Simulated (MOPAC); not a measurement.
# C3H9OSn (SMILES [CH2][Sn]([CH3])([CH3])[OH]) at PM6-DH+

Aim: the adiabatic ionisation energy of C3H9OSn at PM6-DH+, from 2 runs. 

Program for the calculation: MOPAC 23.2.5.

10 further runs of the same task are left out: 2 that didn't finish, 8 set aside as unsound or not needed.

## Step 1: Starting point

The species is C3H9OSn (14 atoms), meant as a doublet with charge 0. SMILES: `[CH2][Sn]([CH3])([CH3])[OH]`. All atoms were displaced at random from a relaxed shape. The run starts from this shape.

Bond lengths: C1–Sn2 2.115 Å, Sn2–C3 2.084 Å, Sn2–C4 2.164 Å, Sn2–O5 1.964 Å, C1–H6 1.084 Å, C1–H7 1.071 Å, C3–H8 1.097 Å, C3–H9 1.094 Å, C3–H10 1.101 Å, C4–H11 1.111 Å, C4–H12 1.094 Å, C4–H13 1.081 Å, O5–H14 0.995 Å. Some angles: C1–Sn2–C3 115.0°, C1–Sn2–C4 109.1°, C1–Sn2–O5 107.7°, C3–Sn2–C4 114.1°, C3–Sn2–O5 103.5°, C4–Sn2–O5 106.7°, Sn2–C1–H6 119.8°, Sn2–C1–H7 125.3°, Sn2–C3–H8 110.2°, Sn2–C3–H9 110.0°.

## Step 2: A geometry optimisation at PM6-DH+

mol.mop

```
CYCLES=300 DOUBLET EF GNORM=0.05 BONDS DISP PRECISE UHF PM6-DH+ AUX(PRECISION=9) THREADS=1
C3H9OSn
[CH2][Sn]([CH3])([CH3])[OH]
C     -1.186430     1.779878    -0.198377
Sn     0.087736     0.092144    -0.200750
C      1.751174     0.242056     1.045614
C     -1.096479    -1.691301     0.116027
O      0.869879    -0.061120    -1.995471
H     -0.765536     2.772321    -0.311409
H     -2.248059     1.753241    -0.061734
H      2.287827     1.179113     0.850110
H      2.436111    -0.589378     0.856751
H      1.483155     0.238939     2.113824
H     -1.516318    -1.707836     1.144656
H     -1.933416    -1.698683    -0.588179
H     -0.480172    -2.569794    -0.014632
H      0.261889     0.256310    -2.716742
```

Started as:

```bash
$ mopac mol.mop
```

mol.out:

```text
MOPAC v23.2.5
PM6-DH+ CALCULATION RESULTS
[...]
 *  GNORM      - EXIT WHEN GRADIENT NORM DROPS BELOW 0.050
[...]
           Empirical Formula: C3 H9 O Sn  =    14 atoms
      MOLECULAR POINT GROUP   :   C1
[...]
          *                 WARNING                   *
          *                                           *
[...]
          *              END OF WARNING               *
          *                                           *
[...]
 CYCLE:     1 TIME:   0.008 TIME LEFT:  2.00D  GRAD.:    69.914 HEAT: -9.664990
[...]
 CYCLE:   266 TIME:   0.004 TIME LEFT:  2.00D  GRAD.:     0.047 HEAT: -13.46731
[...]
     SCF FIELD WAS ACHIEVED
[...]
                              SUM =        -13.46731 KCAL/MOL = FINAL HEAT OF FORMATION
          TOTAL ENERGY            =       -854.10730 EV
          ELECTRONIC ENERGY       =      -2940.66202 EV
          CORE-CORE REPULSION     =       2086.55472 EV
          COSMO AREA              =        146.78 SQUARE ANGSTROMS
          COSMO VOLUME            =        140.16 CUBIC ANGSTROMS
          GRADIENT NORM           =          0.04660          =       0.01246 PER ATOM
          IONIZATION POTENTIAL    =          9.926492 EV
          ALPHA SOMO LUMO (EV)    =         -9.926  0.719
          BETA  SOMO LUMO (EV)    =        -10.382  0.490
          NO. OF ALPHA ELECTRONS  =         16
          NO. OF BETA  ELECTRONS  =         15
          MOLECULAR WEIGHT        =        179.7935         POINT GROUP:  C1
[...]
              NET ATOMIC CHARGES AND DIPOLE CONTRIBUTIONS
  ATOM NO.   TYPE          CHARGE      No. of ELECS.   s-Pop       p-Pop
    1          C          -0.635491        4.6355     1.22380     3.41169
    2         Sn           1.476362        2.5236     1.05795     1.46569
    3          C          -0.830843        4.8308     1.11287     3.71797
    4          C          -0.857776        4.8578     1.11622     3.74155
    5          O          -0.867030        6.8670     1.76857     5.09846
    6          H           0.160055        0.8399     0.83994
    7          H           0.153229        0.8468     0.84677
    8          H           0.176895        0.8231     0.82311
    9          H           0.189787        0.8102     0.81021
   10          H           0.176145        0.8239     0.82385
   11          H           0.176445        0.8236     0.82355
   12          H           0.177171        0.8228     0.82283
[...]
 DIPOLE           X         Y         Z       TOTAL
 POINT-CHG.    -1.640    -0.250     2.050     2.637
 HYBRID        -0.252    -0.071    -0.351     0.438
 SUM           -1.892    -0.320     1.699     2.563
[...]
                    (S**2)  =    0.755535
[...]
 * JOB ENDED NORMALLY *
[...]
```

It took 1.9 s on 1 thread of Arm Neoverse N1, shared host.

The path in brief:

```csv
step,energy from the first frame kept (eV),largest force (eV/Å)
0,0.0000,1.6630
11,-0.1460,0.0240
22,-0.1483,0.0245
33,-0.1505,0.0328
44,-0.1536,0.0440
55,-0.1571,0.0185
66,-0.1586,0.0589
77,-0.1596,0.0088
88,-0.1598,0.0049
99,-0.1603,0.0165
110,-0.1605,0.0065
121,-0.1607,0.0069
132,-0.1621,0.0656
143,-0.1632,0.0117
154,-0.1641,0.0137
165,-0.1644,0.0116
176,-0.1643,0.0256
187,-0.1645,0.0045
198,-0.1645,0.0018
209,-0.1645,0.0033
220,-0.1646,0.0030
231,-0.1647,0.0093
242,-0.1648,0.0049
253,-0.1649,0.0014
264,-0.1649,0.0024
265,-0.1649,0.0014
```

After the run. Bond lengths: C1–Sn2 2.089 Å, Sn2–C3 2.128 Å, Sn2–C4 2.136 Å, Sn2–O5 2.007 Å, C1–H6 1.061 Å, C1–H7 1.059 Å, C3–H8 1.084 Å, C3–H9 1.089 Å, C3–H10 1.084 Å, C4–H11 1.084 Å, C4–H12 1.084 Å, C4–H13 1.086 Å, O5–H14 0.922 Å. Some angles: C1–Sn2–C3 113.2°, C1–Sn2–C4 111.6°, C1–Sn2–O5 106.4°, C3–Sn2–C4 113.7°, C3–Sn2–O5 105.2°, C4–Sn2–O5 105.9°, Sn2–C1–H6 120.7°, Sn2–C1–H7 121.7°, Sn2–C3–H8 111.1°, Sn2–C3–H9 109.2°.

## Step 3: The singlet cation: a geometry optimisation at PM6-DH+

calc.mop

```
PM6-DH+ CYCLES=300 CHARGE=1 GNORM=0.05 DISP AUX(PRECISION=6) T=10M THREADS=1
job C3H9OSn

C     -1.110856 1     1.832481 1    -0.236628 1
Sn     0.066314 1     0.107036 1    -0.197548 1
C      1.722239 1     0.253123 1     1.131673 1
C     -1.116722 1    -1.647250 1     0.093971 1
O      0.873042 1    -0.070108 1    -2.026493 1
H     -1.060435 1     2.504024 1    -1.056302 1
H     -1.770586 1     2.073733 1     0.555866 1
H      1.682000 1     1.172927 1     1.704784 1
H      2.646166 1     0.252084 1     0.555290 1
H      1.748941 1    -0.587540 1     1.815836 1
H     -1.279372 1    -1.827539 1     1.150513 1
H     -2.081685 1    -1.546392 1    -0.389801 1
H     -0.613103 1    -2.512597 1    -0.325613 1
H      0.382301 1    -0.392116 1    -2.737981 1
```

Started as:

```bash
$ mopac calc.mop
```

calc.out:

```text
MOPAC v23.2.5
PM6-DH+ CALCULATION RESULTS
[...]
 *  GNORM      - EXIT WHEN GRADIENT NORM DROPS BELOW 0.050
[...]
           Empirical Formula: C3 H9 O Sn  =    14 atoms
      MOLECULAR POINT GROUP   :   C1
[...]
          *                 WARNING                   *
          *                                           *
[...]
          *              END OF WARNING               *
          *                                           *
[...]
 CYCLE:     1 TIME:   0.008 TIME LEFT: 10.00M  GRAD.:   102.844 HEAT:  201.1286
[...]
 CYCLE:   194 TIME:   0.004 TIME LEFT:  9.99M  GRAD.:     0.040 HEAT:  186.6863
[...]
     SCF FIELD WAS ACHIEVED
[...]
                              SUM =        186.68626 KCAL/MOL = FINAL HEAT OF FORMATION
          TOTAL ENERGY            =       -845.43101 EV
          ELECTRONIC ENERGY       =      -2948.08557 EV
          CORE-CORE REPULSION     =       2102.65456 EV
          COSMO AREA              =        145.16 SQUARE ANGSTROMS
          COSMO VOLUME            =        137.62 CUBIC ANGSTROMS
          GRADIENT NORM           =          0.03975          =       0.01062 PER ATOM
          IONIZATION POTENTIAL    =         15.205501 EV
          HOMO LUMO ENERGIES (EV) =        -15.206 -7.045
          NO. OF FILLED LEVELS    =         15
          MOLECULAR WEIGHT        =        179.7935         POINT GROUP:  Cs
[...]
              NET ATOMIC CHARGES AND DIPOLE CONTRIBUTIONS
  ATOM NO.   TYPE          CHARGE      No. of ELECS.   s-Pop       p-Pop
    1          C           0.008873        3.9911     1.41721     2.57391
    2         Sn           1.660269        2.3397     1.01805     1.32168
    3          C          -0.859461        4.8595     1.11996     3.73950
    4          C          -0.859967        4.8600     1.12000     3.73997
    5          O          -0.879851        6.8799     1.58408     5.29577
    6          H           0.144430        0.8556     0.85557
    7          H           0.136311        0.8637     0.86369
    8          H           0.204296        0.7957     0.79570
    9          H           0.209548        0.7905     0.79045
   10          H           0.215942        0.7841     0.78406
   11          H           0.204344        0.7957     0.79566
   12          H           0.209451        0.7905     0.79055
[...]
 DIPOLE           X         Y         Z       TOTAL
 POINT-CHG.    -2.223     2.614     1.674     3.818
 HYBRID        -0.368     0.925    -0.716     1.226
 SUM           -2.591     3.539     0.959     4.490
[...]
 * JOB ENDED NORMALLY *
[...]
```

It took 0.77 s on 1 thread of Arm Neoverse N1, shared host.

Step by step:

```csv
step,energy from the first frame kept (eV),largest force (eV/Å)
0,0.0000,3.7559
8,-0.4930,0.2969
16,-0.5792,0.1679
24,-0.6037,0.1208
32,-0.6100,0.0568
40,-0.6139,0.0829
48,-0.6153,0.0185
56,-0.6171,0.0190
64,-0.6175,0.0149
72,-0.6183,0.0188
80,-0.6189,0.0145
88,-0.6203,0.0117
96,-0.6207,0.0234
104,-0.6216,0.0128
112,-0.6217,0.0086
120,-0.6230,0.0195
128,-0.6240,0.0106
136,-0.6248,0.0908
144,-0.6252,0.1079
152,-0.6256,0.0312
160,-0.6257,0.0508
168,-0.6260,0.0097
176,-0.6262,0.0517
184,-0.6263,0.0032
192,-0.6263,0.0019
193,-0.6263,0.0010
```

After the run. Bond lengths: C1–Sn2 2.300 Å, Sn2–C3 2.095 Å, Sn2–C4 2.095 Å, Sn2–O5 1.783 Å, C1–H6 1.083 Å, C1–H7 1.081 Å, C3–H8 1.090 Å, C3–H9 1.093 Å, C3–H10 1.096 Å, C4–H11 1.090 Å, C4–H12 1.092 Å, C4–H13 1.096 Å, O5–H14 0.878 Å. Some angles: C1–Sn2–C3 100.9°, C1–Sn2–C4 100.9°, C1–Sn2–O5 93.3°, C3–Sn2–C4 125.2°, C3–Sn2–O5 114.0°, C4–Sn2–O5 114.0°, Sn2–C1–H6 120.8°, Sn2–C1–H7 124.8°, Sn2–C3–H8 113.3°, Sn2–C3–H9 112.7°.

## Step 4: What came out

Level: PM6-DH+.

| quantity | value |
| --- | --- |
| run 1, PM6-DH+: total energy at the end | -31.38786 Eh |
| run 1, PM6-DH+: dipole moment | 2.56 D |
| run 1, PM6-DH+: HOMO energy (over α and β) | -9.93 eV |
| run 1, PM6-DH+: LUMO energy (over α and β) | 0.49 eV |
| run 1, PM6-DH+: dispersion energy | -4.82 kJ/mol |
| run 1, PM6-DH+: heat of formation | -13.5 kcal/mol |
| run 1, PM6-DH+: ⟨S²⟩ | 0.756 |
| singlet cation: total energy at the end | -31.06902 Eh |
| singlet cation: HOMO energy | -15.21 eV |
| singlet cation: LUMO energy | -7.04 eV |
| singlet cation: HOMO–LUMO gap | 8.16 eV |
| singlet cation: dispersion energy | -4.52 kJ/mol |
| singlet cation: heat of formation | 186.7 kcal/mol |
| adiabatic ionisation energy (to the singlet cation, no zero-point term) | 8.679 eV |

**Reading.** The adiabatic ionisation energy (to the singlet cation, no zero-point term) is 8.68 eV (837 kJ/mol). The optimisation (run 1, PM6-DH+) took 265 steps and changed the energy by -0.165 eV. The optimisation (singlet cation) took 193 steps and changed the energy by -0.626 eV.
